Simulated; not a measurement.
# C2H8AlFSi: molecular dynamics, part 2 of 2

Purpose: to follow the molecule's vibrations and see whether its bonds hold. The start is relaxed first. Runs: 150 steps of 1 fs under a Nosé-Hoover thermostat at 300 K; 150 steps of 0.25 fs under a Langevin thermostat at 700 K. SMILES of the start: CC[SiH](F)[AlH2].

RKS PBE0-D4/def2-SVP.

## Step 8: The log goes on: dynamics from the start

The log, continued, cut to the lines that bear on the results:

```text
md step    74: t =    18.50 fs  T =   640.2 K  F+E_penalty+E_count = -19376.77244163 eV  E_kin = 1.075778 eV  (29 SCF iters)
[...]
md step    93: t =    23.25 fs  T =   520.8 K  F+E_penalty+E_count = -19376.50298399 eV  E_kin = 0.875070 eV  (29 SCF iters)
[...]
md step   112: t =    28.00 fs  T =   566.6 K  F+E_penalty+E_count = -19376.76308036 eV  E_kin = 0.952187 eV  (24 SCF iters)
[...]
md step   131: t =    32.75 fs  T =   426.8 K  F+E_penalty+E_count = -19376.48491565 eV  E_kin = 0.717147 eV  (24 SCF iters)
[...]
md step   149: t =    37.25 fs  T =   567.0 K  F+E_penalty+E_count = -19376.61652536 eV  E_kin = 0.952705 eV  (27 SCF iters)
[...]
md step   150: t =    37.50 fs  T =   561.6 K  F+E_penalty+E_count = -19376.62802996 eV  E_kin = 0.943654 eV  (27 SCF iters)
Total energy: -19376.62806407 eV, -712.0779474043 hartree
[...]
Atom 3 at    -0.199503    -0.080178    -2.072816 Å, force    -0.552909     0.751972    -1.403309 eV/Å
Atom 4 at     2.787635     0.265532    -0.561481 Å, force     1.055267     0.155002    -0.506219 eV/Å
Atom 5 at    -2.581878     0.446666     1.143784 Å, force     0.240010     0.453035     0.558628 eV/Å
Atom 6 at    -2.047454    -1.095617     0.791480 Å, force    -0.166198    -2.231851     0.306999 eV/Å
Atom 7 at    -2.313845     0.065573    -0.485075 Å, force     0.893681    -0.210931     0.464708 eV/Å
Atom 8 at    -0.099946    -0.205967     1.719314 Å, force     0.194776     0.378073    -1.113318 eV/Å
Atom 9 at    -0.173999     1.306278     0.821933 Å, force    -0.065384     0.610776    -0.165976 eV/Å
Atom 10 at     0.304359    -2.003783    -0.726479 Å, force     0.192308    -0.044706     0.214055 eV/Å
Atom 11 at     3.498479     1.070679     0.676687 Å, force    -0.318724    -0.323268    -0.400757 eV/Å
Atom 12 at     3.571303    -0.053553    -1.945776 Å, force     0.182423     0.212241     0.365510 eV/Å
Dipole moment:     0.034840     0.012218     0.386841 e Å
```

Run time: 14 min. Hardware: 2 threads of an Arm CPU, shared host; peak memory 0.29 GiB.

## Step 9: What the atoms did

The trajectory, every 11 steps (energies from step 0):

| time (fs) | T (K) | potential energy change (meV/atom) |
| --- | --- | --- |
| 0.0 | 646 | 0.0 |
| 2.8 | 462 | 32.9 |
| 5.5 | 375 | 47.2 |
| 8.2 | 463 | 46.3 |
| 11.0 | 523 | 45.4 |
| 13.8 | 408 | 51.8 |
| 16.5 | 563 | 35.1 |
| 19.2 | 507 | 35.9 |
| 22.0 | 471 | 48.8 |
| 24.8 | 342 | 55.3 |
| 27.5 | 580 | 32.1 |
| 30.2 | 468 | 34.0 |
| 33.0 | 455 | 52.9 |
| 35.8 | 514 | 48.2 |
| 37.5 | 562 | 40.5 |

time (fs), T (K) and a bar:
```
      0.0        646 ##############################
      1.8        553 #####################
      3.2        448 ###########
      5.0        328 
      6.5        398 #######
      8.2        463 #############
      9.8        544 ####################
     11.5        445 ###########
     13.0        412 ########
     14.8        403 #######
     16.2        524 ###################
     18.0        647 ##############################
     19.5        450 ###########
     21.2        393 ######
     22.8        516 ##################
     24.5        347 ##
     26.0        465 #############
     27.8        570 #######################
     29.2        560 ######################
     31.0        421 #########
     32.5        404 #######
     34.2        508 #################
     35.8        514 ##################
     37.5        562 ######################
```

## Step 10: Snapshots as a file

Positions (Å) and forces (eV/Å):

```xyz
13
time_fs=4.8 T=399 dE=0.6194
C    -2.046   -0.071    0.584   -1.130    1.897   -0.745
C    -0.554    0.342    0.643   -0.676    0.514    0.810
Si    0.502   -0.442   -0.670   -0.023   -0.492    0.144
F    -0.194   -0.062   -2.083   -0.230    0.496   -0.777
Al    2.821    0.204   -0.605    1.027    0.274    1.560
H    -2.752    0.459    1.360    1.482   -0.962   -1.021
H    -2.132   -1.167    0.681   -0.205    0.181   -0.038
H    -2.459    0.278   -0.422    0.234   -0.763    0.963
H    -0.254   -0.039    1.661    0.587    0.967   -0.612
H    -0.369    1.474    0.434   -0.463   -1.544    0.996
H     0.422   -1.913   -0.705   -0.064   -0.622    0.332
H     3.732    0.084    0.905   -0.792    0.015   -1.404
H     3.463    0.923   -1.846    0.253    0.039   -0.208
13
time_fs=9.5 T=538 dE=0.6136
C    -2.037   -0.054    0.591    1.602   -1.491   -2.137
C    -0.539    0.331    0.658   -1.190   -2.850    0.389
Si    0.516   -0.425   -0.683   -0.150   -1.919    0.742
F    -0.224   -0.060   -2.049   -0.625    0.780   -1.684
Al    2.800    0.208   -0.592    0.486    0.616    0.437
H    -2.721    0.324    1.280   -0.935    1.378    1.931
H    -2.108   -1.168    0.738   -0.033    0.680   -0.507
H    -2.439    0.241   -0.395   -0.035   -0.416   -0.009
H    -0.162   -0.120    1.588    0.468    0.756    0.328
H    -0.302    1.339    0.484    0.097    2.170    0.543
H     0.498   -1.963   -0.789   -0.064    0.408    0.488
H     3.584    0.221    0.817    0.000   -0.141   -0.262
H     3.385    0.870   -1.888    0.380    0.029   -0.258
13
time_fs=14.0 T=407 dE=0.6639
C    -2.002   -0.065    0.596   -1.598   -0.410    1.307
C    -0.521    0.300    0.650    0.405    0.446    1.339
Si    0.510   -0.436   -0.692   -0.185   -0.814   -0.018
F    -0.254   -0.040   -2.051   -0.361    0.448   -1.362
Al    2.785    0.218   -0.573   -0.495    0.601   -1.811
H    -2.805    0.305    1.370    1.940    0.039   -0.833
H    -2.122   -1.160    0.719    0.170    0.079   -0.297
H    -2.458    0.193   -0.362    0.117    0.051   -0.392
H     0.055   -0.164    1.529   -0.950    0.873   -0.372
H    -0.319    1.422    0.619   -0.249   -1.099    0.314
H     0.507   -1.937   -0.749   -0.210   -0.158    0.359
H     3.391    0.328    0.765    1.086    0.028    1.744
H     3.396    0.792   -1.924    0.330   -0.084    0.019
13
time_fs=18.8 T=551 dE=0.4032
C    -1.989   -0.089    0.607    1.468   -1.464   -1.046
C    -0.479    0.291    0.659   -1.152   -0.292    0.306
Si    0.491   -0.459   -0.696    0.434    0.040   -0.391
F    -0.274   -0.016   -2.064   -0.039   -0.124   -0.668
Al    2.786    0.240   -0.554    0.620    0.614    0.358
H    -2.588    0.328    1.384   -0.633    0.601    0.844
H    -2.107   -1.204    0.631    0.137    0.520    0.305
H    -2.397    0.148   -0.388   -0.057    0.455    0.139
H     0.112   -0.129    1.475   -0.321   -0.295    0.986
H    -0.326    1.368    0.768   -0.007    0.326   -0.273
H     0.548   -1.954   -0.607   -0.430   -0.133    0.009
H     3.431    0.426    0.996   -0.197   -0.150   -1.007
H     3.488    0.656   -1.953    0.177   -0.098    0.437
13
time_fs=23.5 T=524 dE=0.6620
C    -1.952   -0.112    0.599    1.277    1.566    0.126
C    -0.443    0.280    0.664   -0.619   -1.458    1.564
Si    0.501   -0.493   -0.693    0.429    0.488   -0.318
F    -0.271   -0.021   -2.066    0.194   -0.373   -0.208
Al    2.793    0.249   -0.549    1.326    0.625    0.508
H    -2.475    0.433    1.435   -0.104   -0.788   -0.865
H    -2.006   -1.180    0.623   -0.536   -1.103    0.515
H    -2.288    0.166   -0.421   -0.366    0.257    0.524
H     0.123   -0.153    1.562   -0.902    0.354   -0.525
H    -0.390    1.342    0.803    0.453    1.050   -0.259
H     0.497   -1.972   -0.504   -0.360   -0.203   -0.193
H     3.552    0.598    1.050   -0.714   -0.375   -1.646
H     3.562    0.484   -1.998   -0.077   -0.040    0.776
13
time_fs=28.0 T=567 dE=0.3921
C    -1.910   -0.077    0.553    1.242   -1.830    1.035
C    -0.426    0.263    0.680   -0.087    0.073    1.494
Si    0.508   -0.511   -0.704    0.440   -0.022    0.237
F    -0.246   -0.037   -2.077    0.040   -0.128   -0.331
Al    2.795    0.255   -0.543    0.574    0.090    0.118
H    -2.453    0.381    1.363   -0.762    0.536    0.245
H    -1.982   -1.187    0.737   -0.424    0.701   -0.570
H    -2.227    0.207   -0.441   -0.665    0.046   -0.351
H     0.085   -0.189    1.621   -0.883    0.756   -1.027
H    -0.391    1.374    0.759    0.675   -0.384   -0.117
H     0.400   -2.011   -0.549   -0.146    0.183   -0.160
H     3.550    0.672    0.863   -0.336   -0.167   -0.571
H     3.526    0.293   -1.950    0.333    0.146   -0.004
13
time_fs=32.8 T=427 dE=0.6702
C    -1.865   -0.073    0.521   -1.500   -1.030    1.845
C    -0.402    0.252    0.704   -1.019    0.134   -0.928
Si    0.524   -0.522   -0.721    0.054   -0.804    0.874
F    -0.224   -0.053   -2.086   -0.093    0.179   -0.524
Al    2.787    0.262   -0.541   -1.190   -1.385   -3.340
H    -2.538    0.402    1.281    0.459    0.252   -0.373
H    -2.034   -1.154    0.805    0.103    0.568   -0.842
H    -2.301    0.156   -0.455    0.143   -0.112   -0.293
H    -0.061   -0.213    1.614    0.493   -0.145    0.826
H    -0.296    1.340    0.776    0.441    0.189    0.004
H     0.320   -2.056   -0.626    0.134    0.757   -0.053
H     3.481    0.751    0.578    1.621    1.267    2.984
H     3.526    0.121   -1.931    0.354    0.131   -0.180
13
time_fs=37.5 T=562 dE=0.5271
C    -1.854   -0.101    0.534   -1.420    2.200   -1.175
C    -0.389    0.247    0.711   -0.509   -1.263    1.106
Si    0.535   -0.521   -0.726    0.274   -0.687    1.748
F    -0.200   -0.080   -2.073   -0.553    0.752   -1.403
Al    2.788    0.266   -0.561    1.055    0.155   -0.506
H    -2.582    0.447    1.144    0.240    0.453    0.559
H    -2.047   -1.096    0.791   -0.166   -2.232    0.307
H    -2.314    0.066   -0.485    0.894   -0.211    0.465
H    -0.100   -0.206    1.719    0.195    0.378   -1.113
H    -0.174    1.306    0.822   -0.065    0.611   -0.166
H     0.304   -2.004   -0.727    0.192   -0.045    0.214
H     3.498    1.071    0.677   -0.319   -0.323   -0.401
H     3.571   -0.054   -1.946    0.182    0.212    0.365
```

Reading of run 2. Against a set 700 K the second half averages 480 K with a spread of 79 K; 45 meV/atom has gone into potential energy, and a thermostat that acts over some 20 fs has not made it up in 38 fs. The bonds all hold.

## Step 11: What came out

What follows sums up all 2 parts.

```
                                     quantity                                    value
                      relaxation of the start                  7 moves, 0.381 eV lower
                                run 1: length                        150 steps of 1 fs
      run 1: temperature, first and last step                            300 and 235 K
              run 1: temperature, second half            mean 192 K, from 109 to 264 K
         run 1: potential energy, second half  +22 meV/atom from this run's first step
run 1: largest change of the conserved energy                            1.11 meV/atom
                run 1: bonds formed or broken                                        0
                                run 2: length                     150 steps of 0.25 fs
      run 2: temperature, first and last step                            646 and 562 K
              run 2: temperature, second half            mean 480 K, from 342 to 674 K
         run 2: potential energy, second half  +45 meV/atom from this run's first step
                run 2: bonds formed or broken                                        0
```

In words: Mean temperatures of the second halves: 192 K, 480 K. No bond formed or broke in any run. 38 fs on 13 atoms is far too short and small for converged averages. The nuclei move classically, without zero-point motion, which matters most for hydrogen.
